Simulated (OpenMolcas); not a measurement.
# A workflow on C6H12O (cyclohexanol)

We compute the energy (HF/ANO-S-VDZ), then the energy (CASSCF(8,8)/ANO-S-VDZ), then the energy (CASPT2(8,8)/ANO-S-VDZ) of C6H12O (cyclohexanol). 

Program for the calculation: OpenMolcas 26.06.

## Step 1: The structure to begin with

C6H12O: 19 atoms, total charge 0, spin state singlet. As SMILES, `OC1CCCCC1`. The shape is that of a GFN2-xTB optimisation. This is one conformer, not always the lowest.

Some bond lengths: O1–C2 1.414 Å, C2–C3 1.527 Å, C3–C4 1.524 Å, C4–C5 1.526 Å, C5–C6 1.526 Å, C2–C7 1.531 Å, C6–C7 1.526 Å, O1–H8 0.963 Å, C2–H9 1.105 Å, C3–H10 1.091 Å, C3–H11 1.091 Å, C4–H12 1.093 Å, C4–H13 1.091 Å, C5–H14 1.092 Å, C5–H15 1.092 Å, C6–H16 1.092 Å. Some angles: O1–C2–C3 107.6°, O1–C2–C7 111.9°, C3–C2–C7 110.0°, C2–C3–C4 110.8°, C3–C4–C5 110.6°, C4–C5–C6 110.4°, C5–C6–C7 110.5°, C2–C7–C6 110.6°, O1–C2–H9 109.4°, C3–C2–H9 109.0°.

## Step 2: The energy at HF/ANO-S-VDZ (RICD fitting) (run 1)

The input, coord.xyz:

```xyz
19

O     -1.919450    -0.827710     1.551650
C     -1.159620    -0.251400     0.507660
C     -0.340700    -1.366920    -0.138630
C      0.519980    -0.818700    -1.271130
C      1.443060     0.282580    -0.757760
C      0.628600     1.400960    -0.114960
C     -0.230500     0.852330     1.020130
H     -2.383700    -0.127250     2.021990
H     -1.840350     0.178360    -0.248730
H      0.288760    -1.817650     0.630500
H     -1.020340    -2.136330    -0.506480
H     -0.125630    -0.414080    -2.054280
H      1.109550    -1.626820    -1.707660
H      2.129290    -0.136070    -0.018320
H      2.039120     0.682980    -1.580230
H      1.294590     2.176040     0.269570
H     -0.017250     1.858030    -0.868800
H      0.408110     0.434000     1.801610
H     -0.823530     1.657650     1.463860
```

The input, step1.input:

```
* C6H12O Hartree-Fock
>>> EXPORT MOLCAS_PRINT=2

&gateway
  coord=coord.xyz
  basis=ANO-S-VDZ
  group=NoSym
  ricd

&seward

&scf
  prorbitals=1 1
```

Command:

```bash
$ export MOLCAS_MEM=1860
$ pymolcas step1.input > step1.log
```

Standard output:

```text
--- Start Module: gateway ---
[...]
--- Stop Module: gateway /rc=_RC_ALL_IS_WELL_ ---
--- Start Module: seward ---
[...]
      Basis functions           87
--- Stop Module: seward /rc=_RC_ALL_IS_WELL_ ---
--- Start Module: scf ---
[...]
       Convergence after  11 Iterations
[...]
::    Total SCF energy                               -308.9564628734
[...]
      Total spin, S                                     0.0000000000
[...]
      Total electronic charge=   56.000000
      Total            charge=   -0.000000
[...]
      Dipole Moment (debye):
      Origin of the operator (angstrom)=   -0.1929   -0.1131    0.1495
                   X=  5.9090E-01               Y=  2.2592E+00               Z= -7.9039E-01           Total=  2.4653E+00
      Quadrupole Moment (debye*angstrom):
[...]
--- Stop Module: scf /rc=_RC_ALL_IS_WELL_ ---
[...]
```

It took 3.6 s on 1 thread of Arm Neoverse V1, shared host; peak memory 0.083 GiB.

## Step 3: The energy at CASSCF(8,8)/ANO-S-VDZ (RICD fitting) (run 2)

coord.xyz is that of step 2.

The input, step2.inp:

```
* C6H12O CASSCF

&GATEWAY
 Coord=coord.xyz
 Basis=ANO-S-VDZ
 Group=NoSym
 RICD

&SEWARD

&RASSCF
 FileOrb=$CurrDir/step1.ScfOrb
 Spin=1
 Nactel=8 0 0
 Inactive=24
 Ras2=8
 OrbListing=Nothing
 OrbAppear=Compact
```

Command:

```bash
$ export MOLCAS_MEM=1860
$ pymolcas step2.inp > step2.log
```

Standard output:

```text
--- Start Module: gateway ---
[...]
--- Stop Module: gateway /rc=_RC_ALL_IS_WELL_ ---
--- Start Module: seward ---
[...]
      Basis functions           87
--- Stop Module: seward /rc=_RC_ALL_IS_WELL_ ---
[...]
--- Start Module: rasscf ---
[...]
      Number of active orbitals                  8
[...]
      Spin quantum number                      0.0
[...]
      Active orbitals                            8
[...]
      Number of CSFs                          1764
[...]
      Number of root(s) required                 1
[...]
      Convergence after 24 iterations
[...]
      printout of CI-coefficients larger than  0.05 for root  1
      energy=    -309.029318
      conf/sym  11111111     Coeff  Weight
             1  22220000  -0.97992 0.96025
            58  22022000   0.06893 0.00475
            59  2202ud00  -0.06082 0.00370
           106  ud2200ud  -0.06414 0.00411
           117  02220002   0.07043 0.00496
      Natural orbitals and occupation numbers for root  1
      sym 1:   1.977090   1.978229   1.980415   1.983474   0.019548   0.019733   0.020239   0.021273
      ************************************************************************************************************************
      *                                                    Final results                                                     *
[...]
::    RASSCF root number  1 Total energy:   -309.02931763
[...]
      Total electronic charge=   56.000000
      Total            charge=   -0.000000
[...]
      Dipole Moment (debye):
      Origin of the operator (angstrom)=   -0.1929   -0.1131    0.1495
                   X=  6.0170E-01               Y=  2.2987E+00               Z= -7.9778E-01           Total=  2.5065E+00
      Quadrupole Moment (debye*angstrom):
[...]
--- Stop Module: rasscf /rc=_RC_ALL_IS_WELL_ ---
[...]
```

It took 7.5 s on 1 thread of Arm Neoverse V1, shared host; peak memory 0.083 GiB.

## Step 4: A single-point energy at CASPT2(8,8)/ANO-S-VDZ (RICD fitting, ipea shift 0.25 Eh, pt2 variant SS) (run 3)

coord.xyz is that of step 3.

The input, step3.inp:

```
>>> EXPORT MOLCAS_PRINT=2

&gateway
 coord = coord.xyz
 basis = ANO-S-VDZ
 group = NoSym
 ricd

&seward

&rasscf
 fileorb = $CurrDir/step2.RasOrb
 spin = 1
 nactel = 8 0 0
 inactive = 24
 ras2 = 8
 orblisting = Nothing
 orbappear = Compact

&caspt2
 imaginary = 0.2
```

Command:

```bash
$ export MOLCAS_MEM=1860
$ pymolcas step3.inp > step3.log
```

Standard output:

```text
--- Start Module: gateway ---
[...]
--- Stop Module: gateway /rc=_RC_ALL_IS_WELL_ ---
[...]
      Basis functions           87
[...]
      Number of active orbitals                  8
[...]
      Spin quantum number                      0.0
[...]
      Active orbitals                            8
[...]
      Number of CSFs                          1764
[...]
      Number of root(s) required                 1
[...]
      Convergence after  5 iterations
[...]
      printout of CI-coefficients larger than  0.05 for root  1
      energy=    -309.029318
      conf/sym  11111111     Coeff  Weight
             1  22220000  -0.97992 0.96025
            58  22022000   0.06867 0.00472
            59  2202ud00  -0.06101 0.00372
           106  ud2200ud  -0.06415 0.00411
           117  02220002   0.07044 0.00496
      Natural orbitals and occupation numbers for root  1
      sym 1:   1.977089   1.978228   1.980413   1.983473   0.019549   0.019734   0.020240   0.021274
      ************************************************************************************************************************
      *                                                    Final results                                                     *
[...]
::    RASSCF root number  1 Total energy:   -309.02931763
[...]
      Total electronic charge=   56.000000
      Total            charge=   -0.000000
[...]
      Dipole Moment (debye):
      Origin of the operator (angstrom)=   -0.1929   -0.1131    0.1495
                   X=  6.0171E-01               Y=  2.2986E+00               Z= -7.9783E-01           Total=  2.5064E+00
      Quadrupole Moment (debye*angstrom):
[...]
      E2 (Variational):          -0.5532544461
      Total energy:            -309.5825720755
[...]
      Reference weight:           0.82585
[...]
::    CASPT2 Root  1     Total energy:   -309.58257208
[...]
```

It took 7.8 s on 1 thread of Arm Neoverse V1, shared host; peak memory 0.083 GiB.

## Step 5: Summary of results

```
                                                    quantity          value
                           run 1, HF/ANO-S-VDZ: total energy  -308.95646 Eh
                          run 1, HF/ANO-S-VDZ: dipole moment         2.47 D
                            run 1, HF/ANO-S-VDZ: HOMO energy      -11.60 eV
                            run 1, HF/ANO-S-VDZ: LUMO energy        3.34 eV
                          run 1, HF/ANO-S-VDZ: HOMO–LUMO gap       14.94 eV
                  run 2, CASSCF(8,8)/ANO-S-VDZ: total energy  -309.02932 Eh
run 2, CASSCF(8,8)/ANO-S-VDZ: dipole moment (CASSCF density)         2.51 D
                  run 3, CASPT2(8,8)/ANO-S-VDZ: total energy  -309.58257 Eh
run 3, CASPT2(8,8)/ANO-S-VDZ: dipole moment (CASSCF density)         2.51 D
```

In words: Mulliken charges (run 2, CASSCF(8,8)/ANO-S-VDZ) run from -0.61 on O1 to +0.36 on H8; they depend strongly on the basis.
